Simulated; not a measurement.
**RbN: what a guessed cell relaxes into**

Where does this trial cell of RbN go when cell and atoms are let free?

Program: an electronic-structure code. Level of theory: DFT PBE, scalar-relativistic, plane waves, PAW. These are calculated values, not measurements.

**1. The system as given**

Symmetry: Fd-3m, No. 227, cubic system. The conventional cell has a = 7.669 Å, b = 7.669 Å, c = 7.669 Å, α = 90.00°, β = 90.00°, γ = 90.00°. Rb (site symmetry -43m) has 4 Rb at 3.32 Å and 4 N at 3.32 Å in its first shell of neighbours. Around N (site symmetry -43m) lie 4 Rb at 3.32 Å and 4 N at 3.32 Å.

Coordinates:

```xyz
4
Lattice="0.0000 3.8345 3.8345 3.8345 0.0000 3.8345 3.8345 3.8345 0.0000" Properties=species:S:1:pos:R:3 pbc="T T T"
Rb    3.8345    3.8345    3.8345
Rb    5.7517    5.7517    5.7517
N     0.0000    0.0000    0.0000
N     1.9172    1.9172    1.9172
```

A structure generator made this guess: species swapped into a database cell of NaIn (Fd-3m, No. 227), with N on the Na sites and Rb on the In sites. The dimensions are guesses.

**2. Probe: one point on a coarse mesh**

Input file input.yaml:

```yaml
crystal:
  lattice:
    - [0.0, 3.83447702, 3.83447702]
    - [3.83447702, 0.0, 3.83447702]
    - [3.83447702, 3.83447702, 0.0]
  atoms:
    - { symbol: Rb, position: [0.5, 0.5, 0.5] }
    - { symbol: Rb, position: [0.75, 0.75, 0.75] }
    - { symbol: "N", position: [0.0, 0.0, 0.0] }
    - { symbol: "N", position: [0.25, 0.25, 0.25] }
basis:
  ecutwfc: 420
kpoints:
  mp_grid: { grid: [4, 4, 4] }
hamiltonian:
  xc: pbe
scf:
  occupations: { method: gaussian, width: 0.1 }
  lower_state_search: "off"
output:
  forces: true
  stress: true
  eigenvalues: true
```

Run with:

```sh
$ dft run input.yaml --threads 1 --pin off --max-ram 2560MiB --backend cpu --events-out ev --progress --plain --runs-dir out
```

Standard output, shortened:

```text
[...]
SCF converged after 6 iterations
Free energy (F): -7294.555258 eV
[...]
E sigma→0 (E₀):  -7294.539868 eV
Entropy (-TS):   -0.030779 eV (-7.695 meV/atom)
Fermi energy:    3.471429 eV
[...]
--- Forces (eV/Å), atoms counted from 1 ---
  atom   1  Rb    -0.00000000    -0.00000000     0.00000000
  atom   2  Rb    -0.00000000    -0.00000000     0.00000000
  atom   3  N      0.00000000     0.00000000     0.00000000
  atom   4  N      0.00000000     0.00000000    -0.00000000
[...]
--- Stress (GPa, compression-positive) ---
       -4.331482      -0.000000       0.000000
       -0.000000      -4.331482      -0.000000
        0.000000      -0.000000      -4.331482
  P = ⅓ Tr σ = -4.3315 GPa (-43.315 kbar)
--- Band table (eV; the first three rows and the last of 8) ---
  k-point 0: bands = ["-23.9913", "-23.6240", "-8.3457", "-8.2758", "-8.2758", "-8.2758", "-7.7365", "-7.5462", "-7.5462", "-7.5462", "2.6959", "2.6959", "2.6959", "3.4169", "3.4169", "3.4169", "6.1539", "7.9789"]
[...]
```

It took 1.3 s on 1 thread of Intel Xeon at 2.70GHz, shared host; peak memory 0.35 GiB.

Read-out: pressure -4.3 GPa, largest force 0.00 eV/Å, gap on this mesh none (metal). The coarse relaxation is skipped.

**3. Spin check on a coarse mesh**

Changes to input.yaml since step 2:

```diff
@@ -8,4 +8,4 @@
     - { symbol: Rb, position: [0.75, 0.75, 0.75] }
-    - { symbol: "N", position: [0.0, 0.0, 0.0] }
-    - { symbol: "N", position: [0.25, 0.25, 0.25] }
+    - { symbol: "N", position: [0.0, 0.0, 0.0], spin: 1.0 }
+    - { symbol: "N", position: [0.25, 0.25, 0.25], spin: 1.0 }
 basis:
@@ -23 +23,4 @@
   eigenvalues: true
+  populations: true
+magnetization:
+  spin_polarized: true
```

Run with:

```sh
$ dft run input.yaml --threads 1 --pin off --max-ram 2560MiB --backend cpu --events-out ev --progress --plain --runs-dir out
```

Standard output, shortened:

```text
[...]
SCF converged after 11 iterations
Magnetization: 4.0000 μB (16.0000 up, 12.0000 down)
Absolute magnetization: 4.0409 μB (∫|ρ↑−ρ↓|, with the PAW one-centre terms)
Spin contamination: 0.0551 ħ² per cell (⟨S²⟩ above its minimum at these occupations)
[...]
  k-point 0 ↑: bands = ["-24.0420", "-23.6757", "-9.1455", "-8.5876", "-8.3205", "-8.3205", "-8.3205", "-7.5932", "-7.5932", "-7.5932", "2.0119", "2.0119", "2.0119", "2.6778", "2.6778", "2.6778", "6.0525", "7.9535", "7.9535"]
[...]
--- Löwdin populations: 4 sites ---
  site symbol       q [e]    m [muB]
     0     Rb      8.2266    -0.0333
     1     Rb      8.2266    -0.0333
     2      N      5.6748     2.0517
     3      N      5.6748     2.0517
  spilling = 0.007038 (of n_electrons = 28.000000)
```

It took 3.9 s on 1 thread of Intel Xeon at 2.70GHz, shared host; peak memory 0.38 GiB.

Site by site:

```tsv
atom	moment in the atom's sphere (μB)	Löwdin electrons
Rb1	0.00	8.23
Rb2	0.00	8.23
N3	1.93	5.67
N4	1.93	5.67
```

The Löwdin counts miss 0.20 of the 28 electrons, which the atomic orbitals do not span, so they are no charges.

The same cell is solved with trial moments on N. The largest site moment that stays is 1.93 μB and the cell's total 4.00 μB. The workflow keeps spin only above 0.25 μB on a site, so spin is kept from here on.

(Part 1 of 4 ends here.)
